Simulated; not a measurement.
# CsLa4: one candidate of a structure search, part 2 of 2

Aim: relax a trial structure of CsLa4 and see where it ends.

DFT PBE, scalar-relativistic, plane waves, PAW.

## (4) Relaxation on the finer mesh

The end of the coarse run is made exact in the group found at a tolerance of 0.06 Å and reduced to its primitive cell.

input.yaml reads:

```yaml
crystal:
  lattice:
    - [6.9812578374, 0.0, 0.0]
    - [-3.4906289187, 6.0459466376, 0.0]
    - [0.0, 0.0, 7.5043447173]
  atoms:
    - { symbol: Cs, position: [0.0, 0.0, 0.5] }
    - { symbol: La, position: [0.5, 0.0, 0.0] }
    - { symbol: La, position: [0.0, 0.5, 0.0] }
    - { symbol: La, position: [0.5, 0.5, 0.0] }
    - { symbol: La, position: [0.0, 0.0, 0.0] }
basis:
  ecutwfc: 420
kpoints:
  mp_grid: { grid: [6, 6, 6] }
hamiltonian:
  xc: pbe
scf:
  occupations: { method: gaussian, width: 0.1 }
output:
  forces: true
  stress: true
  eigenvalues: true
relax:
  adjacent_minimum: "off"
  f_tol: 0.01
  max_steps: 80
  cell: { stress_tol: 0.05 }
```

Launch:

```sh
> dft run input.yaml --threads 1 --pin off --max-ram 2560MiB --backend cpu --events-out ev --progress --plain --runs-dir out
```

Log:

```text
Warning: RAYON_NUM_THREADS=1 ignored (pool sized by the plan → 1); use --threads N
[... 9 set-up lines as earlier in the session ...]
Crystal: 5 atoms, lattice volume = 316.746 Å³
Basis set: ecut = 420 eV, 6199 PW (Γ), exchange–correlation on 96×96×108 points (8 copies of the dense FFT grid, shifted against one another)
Bands: 32, of which v1, the nominal top of the filled ones, is band 27 counted from 1 (26 counted from 0)
[... 1 set-up line as earlier in the session ...]
Space group: P6/mmm (ITA 191), of the structure as read, at distance tolerance 6.8e-5 Å
k-points: 28 of 216
[... 8 set-up lines as earlier in the session ...]
SCF iter   1: F=—  HF=-30667.512860 eV  |F-HF|=—  |Δ(HF+E_count)|=         —  Δρ=3.65e-3  dr2=1.55e-1  ethr=1.77e-3  ⟨swp⟩=8.5  Hψ=4801  notcnv=0
preconditioner: auto → LDOS  [metal: Δε(μ)=0.003 eV  Ē_g=3.994 eV  σ=0.100 eV  W_gap=0.02  n_scr=52 (ndim 8)  ℏωp=9.1 eV  f_vac=0.153  D(μ)=13.55/eV (n_scr^D=120)  β→1.0]
SCF iter   2: F=—  HF=-30667.492423 eV  |F-HF|=—  |Δ(HF+E_count)|=   2.04e-2  Δρ=1.40e-3  dr2=2.48e-2  ethr=2.92e-4  ⟨swp⟩=4.3  Hψ=1640  notcnv=0
SCF iter   3: F=—  HF=-30667.494762 eV  |F-HF|=—  |Δ(HF+E_count)|=   2.34e-3  Δρ=8.93e-4  dr2=8.63e-3  ethr=4.68e-5  ⟨swp⟩=3.5  Hψ=1708  notcnv=0
SCF iter   4: F=—  HF=-30667.493963 eV  |F-HF|=—  |Δ(HF+E_count)|=   8.00e-4  Δρ=3.34e-4  dr2=6.97e-4  ethr=1.63e-5  ⟨swp⟩=3.8  Hψ=1911  notcnv=0  defer=1
SCF iter   5: F=—  HF=-30667.494198 eV  |F-HF|=—  |Δ(HF+E_count)|=   2.36e-4  Δρ=1.08e-4  dr2=1.01e-4  ethr=1.31e-6  ⟨swp⟩=2.0  Hψ=1619  notcnv=0
SCF iter   6: F=—  HF=-30667.494261 eV  |F-HF|=—  |Δ(HF+E_count)|=   6.23e-5  Δρ=4.07e-5  dr2=9.75e-6  ethr=1.91e-7  ⟨swp⟩=2.9  Hψ=1690  notcnv=0
SCF iter   7: F=—  HF=-30667.494366 eV  |F-HF|=—  |Δ(HF+E_count)|=   1.05e-4  Δρ=1.23e-5  dr2=7.45e-7  ethr=1.84e-8  ⟨swp⟩=2.1  Hψ=1569  notcnv=0
SCF iter   8: F=—  HF=-30667.494366 eV  |F-HF|=—  |Δ(HF+E_count)|=   4.65e-7  Δρ=3.87e-6  dr2=1.16e-7  ethr=1.89e-10  ⟨swp⟩=13.9  Hψ=5380  notcnv=0
SCF iter   9: F=-30667.494366 eV  HF=-30667.494366 eV  |F-HF|=4.65e-9  |Δ(HF+E_count)|=   1.87e-8  Δρ=1.54e-6  dr2=1.39e-8  ethr=1.89e-10  ⟨swp⟩=9.3  Hψ=4079  notcnv=0
the search or the solves at the SCF's close seem to have found levels that the self-consistency loop had missed (the run counts 1). By its estimate they hold under 1e-12 electrons; where the run keeps them, the occupations were computed again with them
SCF 1 converged in 9 iterations: F = -30667.494366 eV  dr2 = 1.39e-8
relax step   1: F+E_penalty+E_count = -30667.49436640 eV  Δ(F+E_penalty+E_count) = +0.000e0 eV  max|allowed force component| = 1.836e-30 eV/Å  Δτ_max = 0.0000 Å  P = -0.466 GPa  Ω = 316.746 Å³  (9 SCF iters, dr2 threshold 1.00e-7 eV, accepted)
Crystal: 5 atoms, lattice volume = 310.306 Å³
Basis set: ecut = 420 eV, 6049 PW (Γ), exchange–correlation on 96×96×108 points (8 copies of the dense FFT grid, shifted against one another)
[... 2 set-up lines as earlier in the session ...]
iter 1 solved again at ethr=7.35e-5 eV; its pass at ethr=3.10e-3 eV (dr2=3.89e-2 eV) is discarded
SCF iter   1: F=—  HF=-30667.528964 eV  |F-HF|=—  |Δ(HF+E_count)|=         —  Δρ=1.44e-3  dr2=4.04e-2  ethr=7.35e-5  ⟨swp⟩=1.1  Hψ=5441  notcnv=0
preconditioner: auto → LDOS  [metal: Δε(μ)=0.009 eV  Ē_g=4.082 eV  σ=0.100 eV  W_gap=0.05  n_scr=52 (ndim 8)  ℏωp=9.2 eV  f_vac=0.163  D(μ)=13.57/eV (n_scr^D=120)  β→1.0]
SCF iter   2: F=—  HF=-30667.520242 eV  |F-HF|=—  |Δ(HF+E_count)|=   8.72e-3  Δρ=7.05e-4  dr2=3.20e-3  ethr=7.35e-5  ⟨swp⟩=2.4  Hψ=1292  notcnv=0
SCF iter   3: F=—  HF=-30667.520792 eV  |F-HF|=—  |Δ(HF+E_count)|=   5.51e-4  Δρ=3.59e-4  dr2=1.73e-3  ethr=6.03e-6  ⟨swp⟩=2.4  Hψ=1643  notcnv=0
SCF iter   4: F=—  HF=-30667.520636 eV  |F-HF|=—  |Δ(HF+E_count)|=   1.56e-4  Δρ=1.28e-4  dr2=1.19e-4  ethr=3.25e-6  ⟨swp⟩=2.1  Hψ=1096  notcnv=0
SCF iter   5: F=—  HF=-30667.520797 eV  |F-HF|=—  |Δ(HF+E_count)|=   1.61e-4  Δρ=6.84e-5  dr2=3.21e-5  ethr=2.25e-7  ⟨swp⟩=2.0  Hψ=1518  notcnv=0
SCF iter   6: F=—  HF=-30667.520801 eV  |F-HF|=—  |Δ(HF+E_count)|=   3.93e-6  Δρ=2.39e-5  dr2=2.22e-6  ethr=6.06e-8  ⟨swp⟩=3.0  Hψ=1766  notcnv=0
SCF iter   7: F=-30667.520803 eV  HF=-30667.520803 eV  |F-HF|=2.51e-8  |Δ(HF+E_count)|=   1.91e-6  Δρ=4.54e-6  dr2=1.44e-7  ethr=9.43e-10  ⟨swp⟩=11.0  Hψ=4989  notcnv=0
SCF 2 converged in 7 iterations: F = -30667.520803 eV  dr2 = 1.44e-7
relax step   2: F+E_penalty+E_count = -30667.52080312 eV  Δ(F+E_penalty+E_count) = -2.644e-2 eV  max|allowed force component| = 4.234e-30 eV/Å  Δτ_max = 0.0000 Å  P = -0.229 GPa  Ω = 310.306 Å³  energy of the carried Pulay correction = +7.141e-5 eV  (7 SCF iters, dr2 threshold 5.00e-7 eV, accepted)
Crystal: 5 atoms, lattice volume = 303.651 Å³
Basis set: ecut = 420 eV, 5953 PW (Γ), exchange–correlation on 96×96×108 points (8 copies of the dense FFT grid, shifted against one another)
iter 1 solved again at ethr=1.03e-4 eV; its pass at ethr=3.10e-3 eV (dr2=5.49e-2 eV) is discarded
SCF iter   1: F=—  HF=-30667.542389 eV  |F-HF|=—  |Δ(HF+E_count)|=         —  Δρ=1.73e-3  dr2=5.61e-2  ethr=1.03e-4  ⟨swp⟩=1.1  Hψ=5419  notcnv=0
preconditioner: auto → LDOS  [metal: Δε(μ)=0.015 eV  Ē_g=4.112 eV  σ=0.100 eV  W_gap=0.08  n_scr=52 (ndim 8)  ℏωp=9.3 eV  f_vac=0.164  D(μ)=13.18/eV (n_scr^D=108)  β→1.0]
SCF iter   2: F=—  HF=-30667.530717 eV  |F-HF|=—  |Δ(HF+E_count)|=   1.17e-2  Δρ=8.53e-4  dr2=3.84e-3  ethr=1.03e-4  ⟨swp⟩=2.4  Hψ=1266  notcnv=0
SCF iter   3: F=—  HF=-30667.531598 eV  |F-HF|=—  |Δ(HF+E_count)|=   8.81e-4  Δρ=4.47e-4  dr2=2.49e-3  ethr=7.24e-6  ⟨swp⟩=2.1  Hψ=1633  notcnv=0
SCF iter   4: F=—  HF=-30667.531354 eV  |F-HF|=—  |Δ(HF+E_count)|=   2.45e-4  Δρ=1.41e-4  dr2=1.55e-4  ethr=4.69e-6  ⟨swp⟩=2.2  Hψ=1164  notcnv=0
SCF iter   5: F=—  HF=-30667.531547 eV  |F-HF|=—  |Δ(HF+E_count)|=   1.93e-4  Δρ=7.49e-5  dr2=3.97e-5  ethr=2.93e-7  ⟨swp⟩=2.4  Hψ=1600  notcnv=0
SCF iter   6: F=—  HF=-30667.531552 eV  |F-HF|=—  |Δ(HF+E_count)|=   5.53e-6  Δρ=2.85e-5  dr2=3.09e-6  ethr=7.50e-8  ⟨swp⟩=3.0  Hψ=1774  notcnv=0
SCF iter   7: F=-30667.531555 eV  HF=-30667.531555 eV  |F-HF|=3.61e-8  |Δ(HF+E_count)|=   2.52e-6  Δρ=5.29e-6  dr2=1.94e-7  ethr=7.83e-10  ⟨swp⟩=7.9  Hψ=5638  notcnv=0
SCF 3 converged in 7 iterations: F = -30667.531555 eV  dr2 = 1.94e-7
relax step   3: F+E_penalty+E_count = -30667.53155459 eV  Δ(F+E_penalty+E_count) = -1.075e-2 eV  max|allowed force component| = 6.548e-30 eV/Å  Δτ_max = 0.0000 Å  P = +0.047 GPa  Ω = 303.651 Å³  energy of the carried Pulay correction = +1.456e-4 eV  (7 SCF iters, dr2 threshold 4.15e-7 eV, accepted)
Crystal: 5 atoms, lattice volume = 304.353 Å³
iter 1 solved again at ethr=5.06e-7 eV; its pass at ethr=3.10e-3 eV (dr2=2.68e-4 eV) is discarded
SCF iter   1: F=—  HF=-30667.531860 eV  |F-HF|=—  |Δ(HF+E_count)|=         —  Δρ=1.14e-4  dr2=2.74e-4  ethr=5.06e-7  ⟨swp⟩=2.1  Hψ=5255  notcnv=0
preconditioner: auto → LDOS  [metal: Δε(μ)=0.012 eV  Ē_g=4.136 eV  σ=0.100 eV  W_gap=0.07  n_scr=52 (ndim 8)  ℏωp=9.3 eV  f_vac=0.168  D(μ)=14.14/eV (n_scr^D=120)  β→1.0]
SCF iter   2: F=—  HF=-30667.531821 eV  |F-HF|=—  |Δ(HF+E_count)|=   3.93e-5  Δρ=5.97e-5  dr2=7.04e-5  ethr=5.06e-7  ⟨swp⟩=2.0  Hψ=985  notcnv=0
SCF iter   3: F=—  HF=-30667.531887 eV  |F-HF|=—  |Δ(HF+E_count)|=   6.61e-5  Δρ=3.05e-5  dr2=6.40e-6  ethr=1.33e-7  ⟨swp⟩=2.0  Hψ=1063  notcnv=0
SCF iter   4: F=—  HF=-30667.531965 eV  |F-HF|=—  |Δ(HF+E_count)|=   7.85e-5  Δρ=1.19e-5  dr2=1.10e-6  ethr=1.21e-8  ⟨swp⟩=2.4  Hψ=1670  notcnv=0
SCF iter   5: F=—  HF=-30667.531966 eV  |F-HF|=—  |Δ(HF+E_count)|=   5.38e-7  Δρ=5.12e-6  dr2=1.89e-7  ethr=2.08e-9  ⟨swp⟩=2.5  Hψ=1538  notcnv=0
SCF iter   6: F=—  HF=-30667.531966 eV  |F-HF|=—  |Δ(HF+E_count)|=   5.69e-8  Δρ=2.56e-6  dr2=6.33e-8  ethr=3.56e-10  ⟨swp⟩=2.4  Hψ=1611  notcnv=0
SCF iter   7: F=-30667.531966 eV  HF=-30667.531966 eV  |F-HF|=2.58e-10  |Δ(HF+E_count)|=   1.52e-9  Δρ=7.37e-7  dr2=2.48e-9  ethr=5.65e-11  ⟨swp⟩=7.2  Hψ=4031  notcnv=0
SCF 4 converged in 7 iterations: F = -30667.531966 eV  dr2 = 2.48e-9
relax step   4: F+E_penalty+E_count = -30667.53196591 eV  Δ(F+E_penalty+E_count) = -4.113e-4 eV  max|allowed force component| = 9.072e-30 eV/Å  Δτ_max = 0.0000 Å  P = +0.040 GPa  Ω = 304.353 Å³  energy of the carried Pulay correction = +1.357e-4 eV  (7 SCF iters, dr2 threshold 2.99e-8 eV, accepted)
Crystal: 5 atoms, lattice volume = 308.180 Å³
Basis set: ecut = 420 eV, 6037 PW (Γ), exchange–correlation on 96×96×108 points (8 copies of the dense FFT grid, shifted against one another)
iter 1 solved again at ethr=1.58e-5 eV; its pass at ethr=3.10e-3 eV (dr2=8.36e-3 eV) is discarded
SCF iter   1: F=—  HF=-30667.534007 eV  |F-HF|=—  |Δ(HF+E_count)|=         —  Δρ=6.06e-4  dr2=8.00e-3  ethr=1.58e-5  ⟨swp⟩=2.1  Hψ=5636  notcnv=0
preconditioner: auto → LDOS  [metal: Δε(μ)=0.007 eV  Ē_g=4.135 eV  σ=0.100 eV  W_gap=0.04  n_scr=52 (ndim 8)  ℏωp=9.2 eV  f_vac=0.176  D(μ)=14.61/eV (n_scr^D=120)  β→1.0]
SCF iter   2: F=—  HF=-30667.532918 eV  |F-HF|=—  |Δ(HF+E_count)|=   1.09e-3  Δρ=3.23e-4  dr2=2.16e-3  ethr=1.51e-5  ⟨swp⟩=2.0  Hψ=995  notcnv=0
SCF iter   3: F=—  HF=-30667.532819 eV  |F-HF|=—  |Δ(HF+E_count)|=   9.90e-5  Δρ=1.91e-4  dr2=2.43e-4  ethr=4.08e-6  ⟨swp⟩=2.0  Hψ=1054  notcnv=0
SCF iter   4: F=—  HF=-30667.532810 eV  |F-HF|=—  |Δ(HF+E_count)|=   8.97e-6  Δρ=7.12e-5  dr2=4.54e-5  ethr=4.58e-7  ⟨swp⟩=2.4  Hψ=1619  notcnv=0
SCF iter   5: F=—  HF=-30667.532913 eV  |F-HF|=—  |Δ(HF+E_count)|=   1.03e-4  Δρ=3.01e-5  dr2=6.83e-6  ethr=8.56e-8  ⟨swp⟩=2.9  Hψ=1652  notcnv=0
SCF iter   6: F=—  HF=-30667.532992 eV  |F-HF|=—  |Δ(HF+E_count)|=   7.89e-5  Δρ=1.48e-5  dr2=2.09e-6  ethr=1.29e-8  ⟨swp⟩=2.3  Hψ=1586  notcnv=0
SCF iter   7: F=—  HF=-30667.532992 eV  |F-HF|=—  |Δ(HF+E_count)|=   2.73e-8  Δρ=3.86e-6  dr2=1.06e-7  ethr=3.95e-9  ⟨swp⟩=2.0  Hψ=1086  notcnv=0
SCF iter   8: F=-30667.532992 eV  HF=-30667.532992 eV  |F-HF|=1.24e-8  |Δ(HF+E_count)|=   2.90e-8  Δρ=1.65e-6  dr2=1.76e-8  ethr=4.03e-11  ⟨swp⟩=9.8  Hψ=5314  notcnv=0
SCF 5 converged in 8 iterations: F = -30667.532992 eV  dr2 = 1.76e-8
relax step   5: F+E_penalty+E_count = -30667.53299227 eV  Δ(F+E_penalty+E_count) = -1.026e-3 eV  max|allowed force component| = 3.655e-30 eV/Å  Δτ_max = 0.0000 Å  P = -0.000 GPa  Ω = 308.180 Å³  energy of the carried Pulay correction = +8.229e-5 eV  (8 SCF iters, dr2 threshold 2.13e-8 eV, accepted)
Initial wavefunctions: pseudopotential atomic-orbital guess (no wavefunctions were taken with the density)
iter 1 solved again at ethr=4.84e-6 eV; its pass at ethr=3.10e-3 eV (dr2=2.56e-3 eV) is discarded
SCF iter   1: F=—  HF=-30667.532819 eV  |F-HF|=—  |Δ(HF+E_count)|=         —  Δρ=1.12e-5  dr2=8.51e-8  ethr=4.84e-6  ⟨swp⟩=4.1  Hψ=7163  notcnv=0
eigensolver tolerance schedule: the retry pair's looser diagonalisation over-reported the residual by 30138.28 of it (diagonalisation noise at an unbounded share of the residual, at the tolerance the schedule requests for it); recorded, not acted on — ethr = c·dr2/N_el stays at c = 1.0e-1
preconditioner: auto → LDOS  [metal: Δε(μ)=0.004 eV  Ē_g=4.120 eV  σ=0.100 eV  W_gap=0.02  n_scr=52 (ndim 8)  ℏωp=9.2 eV  f_vac=0.170  D(μ)=14.27/eV (n_scr^D=120)  β→1.0]
SCF iter   2: F=—  HF=-30667.532885 eV  |F-HF|=—  |Δ(HF+E_count)|=   6.62e-5  Δρ=2.76e-6  dr2=3.53e-8  ethr=1.61e-10  ⟨swp⟩=4.7  Hψ=3071  notcnv=0
SCF iter   3: F=—  HF=-30667.532885 eV  |F-HF|=—  |Δ(HF+E_count)|=   3.46e-9  Δρ=8.64e-7  dr2=4.70e-9  ethr=6.67e-11  ⟨swp⟩=3.0  Hψ=1727  notcnv=0
SCF iter   4: F=—  HF=-30667.532885 eV  |F-HF|=—  |Δ(HF+E_count)|=  1.31e-10  Δρ=3.63e-7  dr2=8.74e-10  ethr=8.87e-12  ⟨swp⟩=2.2  Hψ=1204  notcnv=0
SCF iter   5: F=—  HF=-30667.532885 eV  |F-HF|=—  |Δ(HF+E_count)|=  6.18e-11  Δρ=1.00e-7  dr2=1.31e-10  ethr=1.65e-12  ⟨swp⟩=2.2  Hψ=1524  notcnv=0
SCF iter   6: F=-30667.532885 eV  HF=-30667.532885 eV  |F-HF|=1.09e-11  |Δ(HF+E_count)|=  2.55e-11  Δρ=4.22e-8  dr2=9.29e-12  ethr=1.00e-12  ⟨swp⟩=9.8  Hψ=4075  notcnv=0
SCF 6 converged in 6 iterations: F = -30667.532885 eV  dr2 = 9.29e-12
relax step   6: F+E_penalty+E_count = -30667.53288533 eV  Δ(F+E_penalty+E_count) = +1.069e-4 eV  max|allowed force component| = 7.152e-30 eV/Å  Δτ_max = 0.0000 Å  P = +0.001 GPa  Ω = 308.180 Å³  stress off target by 2.50e-3 GPa  SCF on the basis re-selected at this cell (its energy is not comparable with the rows above)  (6 SCF iters)
basis re-selected at this cell: Δ(F+E_penalty+E_count) = +1.069e-4 eV, ΔP = +0.001 GPa vs the last step (what re-selecting the basis moved, of the pressure what is left beyond the Pulay correction that the steps carried, after the strain that the cell walked since its last selection, with what the two solves' SCF thresholds leave and, on support functions, any second-order correction that the steps lacked; it is no measure of the basis error at this ecutwfc). This SCF's stress stands 2.50e-3 GPa from its target on what of the cell is left free (relax.cell.stress_tol is 5.00e-2 GPa) and its largest allowed force component is 7.15e-30 eV/Å (relax.f_tol is 1.00e-2 eV/Å): within both
SCF converged after 6 iterations
Free energy (F): -30667.532885 eV
Harris-Foulkes:  -30667.532885 eV  (|F-HF|=1.09e-11)
Internal energy: -30667.461544 eV  (E = F + TS)
E sigma→0 (E₀):  -30667.497215 eV
Entropy (-TS):   -0.071341 eV (-14.268 meV/atom)
Fermi energy:    5.364909 eV
--- Per-component energies (eV) ---
  E_band       = -481.654429
  E_kinetic    = 920.498607
  E_local      = -3564.160770  (includes V_loc(G=0)·N_el)
  E_nonlocal   = 407.679229
  E_hartree    = 1370.278919
  E_xc         = -730.913483
  E_vxc        = -715.948028  (∫ρ·V_xc dr)
  E_paw        = -26729.338266  (= ΣΔE_a)
  E_vpaw       = -270.281338  (= ΣTr[D̂ρ^β])
  E_aug_tail   = -0.000002  (compensation charges beyond the density's cutoff)
  E_ewald      = -2341.505778
  E_smearing   = -0.071341  (= −TS)
  E_closure    = -0.000000  (closes the sum)
  Σ components = -30667.532885   (vs F -30667.532885, Δ=0.00e0)
--- Forces (eV/Å), atoms counted from 1 ---
  atom   1  Cs     0.00000000     0.00000000     0.00000000
  atom   2  La     0.00000000     0.00000000     0.00000000
  atom   3  La    -0.00000000     0.00000000     0.00000000
  atom   4  La     0.00000000     0.00000000     0.00000000
  atom   5  La     0.00000000     0.00000000     0.00000000
  max |Σ_I F_I| component: 6.31e-30 eV/Å
--- Stress (GPa, compression-positive) ---
       -0.000363       0.000000       0.000000
        0.000000      -0.000363       0.000000
        0.000000       0.000000       0.002502
  P = ⅓ Tr σ = 0.0006 GPa (0.006 kbar)
--- Band table (eV; the first three rows and the last of 28) ---
  k-point 0: bands = ["-27.4960", "-27.1563", "-27.1563", "-27.0736", "-17.6536", "-12.1783", "-12.1361", "-12.1361", "-11.2895", "-10.8926", "-10.8926", "-10.8688", "-10.4977", "-10.4694", "-10.4694", "-9.9600", "-9.9600", "-4.5246", "-4.4394", "-4.4394", "3.2936", "3.9408", "3.9526", "3.9526", "4.5645", "4.5645", "4.8266", "4.8342", "6.5896", "6.5911", "6.6242", "6.9751"]
  k-point 1: bands = ["-27.4960", "-27.1563", "-27.1563", "-27.0736", "-17.6540", "-12.1783", "-12.1361", "-12.1361", "-11.2881", "-10.8927", "-10.8927", "-10.8655", "-10.4977", "-10.4693", "-10.4693", "-9.9600", "-9.9600", "-4.5455", "-4.4402", "-4.4402", "3.3520", "3.9443", "3.9544", "3.9544", "4.6034", "4.6034", "4.8141", "4.8807", "6.4108", "6.5911", "6.7904", "6.9701"]
  k-point 2: bands = ["-27.4960", "-27.1563", "-27.1563", "-27.0736", "-17.6550", "-12.1783", "-12.1361", "-12.1361", "-11.2853", "-10.8927", "-10.8927", "-10.8586", "-10.4977", "-10.4693", "-10.4693", "-9.9600", "-9.9600", "-4.5869", "-4.4418", "-4.4418", "3.4718", "3.9512", "3.9582", "3.9582", "4.6871", "4.6871", "4.7898", "5.0338", "5.9417", "6.5912", "6.9569", "6.9569"]
  k-point 27: bands = ["-27.2965", "-27.2965", "-27.2324", "-27.0700", "-17.6553", "-11.5548", "-11.5548", "-11.3195", "-11.2892", "-11.2892", "-11.0489", "-11.0489", "-11.0164", "-10.8260", "-10.4575", "-10.4108", "-10.4108", "-4.6046", "-4.4477", "-4.4477", "5.2898", "5.3831", "5.3831", "5.4536", "5.4536", "5.5280", "5.5321", "5.5321", "5.6751", "5.6751", "5.7282", "6.3416"]
--- Relaxed structure (5 steps of the walk, 5 accepted, 1 SCFs on fresh bases) ---
  F+E_penalty+E_count = -30667.53288533 eV   max|allowed force component| = 7.152e-30 eV/Å   (the final SCF, on the basis selected at the relaxed cell)
  cell:  # Å, volume = 308.1801 Å³
    - [6.817890187532587, 1.0560775127600072e-33, 0.0]
    - [-3.4089450937662935, 5.90446610261587, 0.0]
    - [0.0, 0.0, 7.655506377875791]
  atoms:
    - { symbol: Cs, position: [-3.6044337160777335e-36, -1.659109107028751e-36, 0.5] }
    - { symbol: La, position: [0.5, -9.456921910063886e-36, 0.0] }
    - { symbol: La, position: [-2.7755575615628914e-17, 0.49999999999999994, 0.0] }
    - { symbol: La, position: [0.5, 0.49999999999999994, 0.0] }
    - { symbol: La, position: [1.1712470919541004e-36, 9.95465464217251e-37, 0.0] }
```

Wall time 2.1 min (1 thread of Arm Neoverse V2, shared host); peak memory 0.64 GiB.

The steps of the relaxation:

```
step  E - E(step 1) (eV/cell)  largest force component (eV/Å)  pressure (GPa)  volume (Å³)
   1                   0.0000                          0.0000           -0.47       316.75
   2                  -0.0264                          0.0000           -0.23       310.31
   3                  -0.0372                          0.0000            0.05       303.65
   4                  -0.0376                          0.0000            0.04       304.35
   5                  -0.0386                          0.0000            0.00       308.18
   6                  -0.0385                          0.0000            0.00       308.18
```

Step 1 is the start. Step 6 repeats the geometry before it on a plane-wave basis chosen anew for that cell, so its energy need not be comparable with the rows above.

|  | before | after | change |
| --- | --- | --- | --- |
| a (Å) | 6.981 | 6.818 | -2.3 % |
| b (Å) | 6.981 | 6.818 | -2.3 % |
| c (Å) | 7.504 | 7.656 | +2.0 % |
| volume (Å³/atom) | 63.35 | 61.64 | -2.7 % |
| shortest distance (Å) | 3.491 | 3.409 | -2.3 % |
| space group (0.01 Å) | P6/mmm | P6/mmm | same |

The run keeps the 24 symmetry operations of the start, so it could not have lowered the symmetry.

## (5) Variant: mp_grid.shift [0.5, 0.5, 0.5]

input.yaml reads:

```yaml
crystal:
  lattice:
    - [6.8178901875, 0.0, 0.0]
    - [-3.4089450938, 5.9044661026, 0.0]
    - [0.0, 0.0, 7.6555063779]
  atoms:
    - { symbol: Cs, position: [0.0, 0.0, 0.5] }
    - { symbol: La, position: [0.5, 0.0, 0.0] }
    - { symbol: La, position: [0.0, 0.5, 0.0] }
    - { symbol: La, position: [0.5, 0.5, 0.0] }
    - { symbol: La, position: [0.0, 0.0, 0.0] }
basis:
  ecutwfc: 420
kpoints:
  mp_grid: { grid: [6, 6, 6], shift: [0.5, 0.5, 0.5] }
hamiltonian:
  xc: pbe
scf:
  occupations: { method: gaussian, width: 0.1 }
output:
  forces: true
  eigenvalues: true
  stress: true
```

Launch:

```sh
> dft run input.yaml --threads 1 --pin off --max-ram 2560MiB --backend cpu --events-out ev --progress --plain --runs-dir out
```

Log, cut to the lines that bear on the results:

```text
Warning: crystal.symmetry: narrowed to the stabiliser of the k-point mesh — unitary ops 24 → 8; excluded 16 operations that carry a point of the 6×6×6 mesh (shift [0.5, 0.5, 0.5]) off the mesh (the run samples exactly the mesh kpoints.mp_grid names, as under crystal.symmetry.detect: [...]
Warning: RAYON_NUM_THREADS=1 ignored (pool sized by the plan → 1); use --threads N
[...]
[... 3 set-up lines as earlier in the session ...]
[...]
Entropy (-TS):   -0.067412 eV (-13.482 meV/atom)
Fermi energy:    5.376400 eV
[...]
--- Forces (eV/Å), atoms counted from 1 ---
  atom   1  Cs    -0.00000000     0.00000000     0.00000000
  atom   2  La    -0.00000000    -0.00000000     0.00000000
  atom   3  La     0.00000000    -0.00000000     0.00000000
  atom   4  La    -0.00000000    -0.00000000     0.00000000
  atom   5  La     0.00000000     0.00000000     0.00000000
[...]
--- Stress (GPa, compression-positive) ---
       -0.521441       0.414486       0.000000
        0.414486      -0.042834       0.000000
        0.000000       0.000000       0.037843
  P = ⅓ Tr σ = -0.1755 GPa (-1.755 kbar)
--- Band table (eV; the first three rows and the last of 36) ---
[...]
```

Wall time 23 s (1 thread of Arm Neoverse V2, shared host); peak memory 0.64 GiB.

| run | ending | energy change | pressure (GPa) | gap (eV) | force (eV/Å) | cycles | time |
| --- | --- | --- | --- | --- | --- | --- | --- |
| step 4 | converged | 0 | 0.0 | 0.00 | 0.00 | - | 2.1 min |
| variant | converged | +1.9 meV/atom | -0.2 | 0.00 | 0.00 | 8 | 23 s |

Changing the k-point mesh moves the energy by +1.9 meV/atom. Sampling errors of the energy have no fixed sign.

## (6) Results

The summary covers parts 1 to 2. Changes of volume or cell count from the first structure of part 1.

| quantity | value |
| --- | --- |
| symmetry at the end (tolerance 0.05 Å) | space group P6/mmm (No. 191) |
| conventional cell | a = 6.818 Å, b = 6.818 Å, c = 7.656 Å, α = 90.00°, β = 90.00°, γ = 120.00° |
| volume | 61.64 Å³/atom |
| energy over the elements | +0.73 eV/atom |
| gap on the mesh | none (metal) |

The space group P6/mmm (No. 191) is kept, and the volume per atom grows by 52.5 % from the first guess. With a positive formation energy it can't be a ground state. No finished test with a distortion of lower symmetry is shown, so the end may be a saddle point. The runs treat La without spin-orbit coupling.
